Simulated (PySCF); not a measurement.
# CCSDT(Q)/STO-3G run of KF (SMILES [F][K])

What is the energy change on altering one bond length of KF at CCSDT(Q)/STO-3G? The job is set up through a Python script.

The results are computed with PySCF 2.14.0.

8 further runs of the same task are left out: 1 that didn't finish, 7 set aside as unsound or not needed.

## 1. Starting point

KF has 2 atoms, charge 0, and is taken as a singlet. SMILES: `[F][K]`. The coordinates come from a PBE0-D4/def2-TZVP relaxation.

Bond lengths: F1–K2 2.188 Å.

## 2. A single-point energy at CCSDT(Q)/STO-3G

geometry.xyz reads:

```xyz
2

F      0.946100    -0.362400     0.470400
K     -0.916600     0.302200    -0.466300
```

input.py reads:

```python
# [F][K]
from pyscf import gto, cc

system = gto.M(
    atom='geometry.xyz',
    max_memory=1860,
    basis='sto-3g',
    verbose=3,
    spin=0,
)

myscf = system.RHF()
myscf.conv_tol = 1e-10
myscf.kernel()
if not myscf.converged:
    myscf = myscf.newton().run(myscf.mo_coeff, myscf.mo_occ)

mycc = cc.CCSDT(myscf, frozen=6)
mycc.kernel()
e_bracket, e_q = mycc.ccsdt_q()
e_final = mycc.e_tot + e_q
print('Final energy', e_final)
```

Launch:

```
$ OMP_NUM_THREADS=1 python input.py
```

The log of the run:

```text
converged SCF energy = -691.032521760635
_make_eris_incore_RCCSDT

WARN: A large `blksize` is being used, which may cause large memory consumption
      for storing contraction intermediates. If memory is sufficient, consider using
      `pyscf.cc.rccsdt_highm.RCCSDT` instead.

RCCSDT converged
E(RCCSDT) = -691.1063324129262   E_corr = -0.07381065229078565
E_corr(same-spin) = -0.0124906399640025
E_corr(oppo-spin) = -0.0613200123267832
_make_eris_incore_RCCSDT
Final energy -691.1104480840872
```

Wall time 2.3 s (1 thread of Arm Neoverse V1, shared host); peak memory 0.12 GiB.

## 3. The distorted shape at the same level

calc.py reads:

```python
from pyscf import gto, scf, cc

mol = gto.M(
    atom='''
F      6.011850    -2.191927     3.013049
K     -1.732123     0.571075    -0.881179
''',
    verbose=3,
    max_memory=1860,
    unit='bohr',
    basis='sto-3g',
    charge=0,
)

mf = scf.RHF(mol)
mf.conv_tol = 1e-10
mf.kernel()
if not mf.converged:
    mf = mf.newton().run(mf.mo_coeff, mf.mo_occ)

mycc = cc.CCSDT(mf, frozen=6)
mycc.kernel()
e_bracket, e_q = mycc.ccsdt_q()
etot = mycc.e_tot + e_q
print('E = %.10f Eh' % etot)
```

Launch:

```
$ OMP_NUM_THREADS=1 python calc.py
```

The log of the run:

```text
converged SCF energy = -690.841636866178
_make_eris_incore_RCCSDT

WARN: A large `blksize` is being used, which may cause large memory consumption
      for storing contraction intermediates. If memory is sufficient, consider using
      `pyscf.cc.rccsdt_highm.RCCSDT` instead.

RCCSDT converged
E(RCCSDT) = -691.0793599232743   E_corr = -0.2377230570963317
E_corr(same-spin) = -0.00491354000594975
E_corr(oppo-spin) = -0.232809517090382
_make_eris_incore_RCCSDT
E = -691.0800477122 Eh
```

It took 2.6 s on 1 thread of Arm Neoverse V1, shared host; peak memory 0.1 GiB.

## 4. What came out

Level: CCSDT(Q)/STO-3G, 6 core orbitals frozen.

| quantity | value |
| --- | --- |
| first shape: total energy | -691.11045 Eh |
| first shape: dipole moment (Hartree–Fock density) | 6.23 D |
| first shape: HOMO energy (Hartree–Fock orbitals) | -4.09 eV |
| first shape: LUMO energy (Hartree–Fock orbitals) | 4.97 eV |
| first shape: HOMO–LUMO gap (Hartree–Fock orbitals) | 9.06 eV |
| first shape: correlation energy (6 core orbitals frozen) | -77.9 mEh |
| first shape: T1 diagnostic | 0.053 |
| distorted shape: total energy | -691.08005 Eh |
| distorted shape: dipole moment (Hartree–Fock density) | 8.73 D |
| distorted shape: HOMO energy (Hartree–Fock orbitals) | -0.60 eV |
| distorted shape: LUMO energy (Hartree–Fock orbitals) | 2.55 eV |
| distorted shape: HOMO–LUMO gap (Hartree–Fock orbitals) | 3.16 eV |
| distorted shape: correlation energy (6 core orbitals frozen) | -238.4 mEh |
| distorted shape: T1 diagnostic | 0.096 |
| energy change with the F1–K2 bond stretched from 2.188 to 4.814 Å | 0.827 eV |

What this shows: With the F1–K2 bond stretched from 2.188 to 4.814 Å the energy rises by 0.83 eV (19.1 kcal/mol). The first shape isn't relaxed at this level, so the change isn't measured from a minimum. The minimal basis adds a large error of its own. The T1 diagnostic (first shape) of 0.053 is above the customary mark for such species, so a single reference may not serve. The T1 diagnostic (distorted shape) of 0.096 is above the customary mark for such species, so a single reference may not serve.
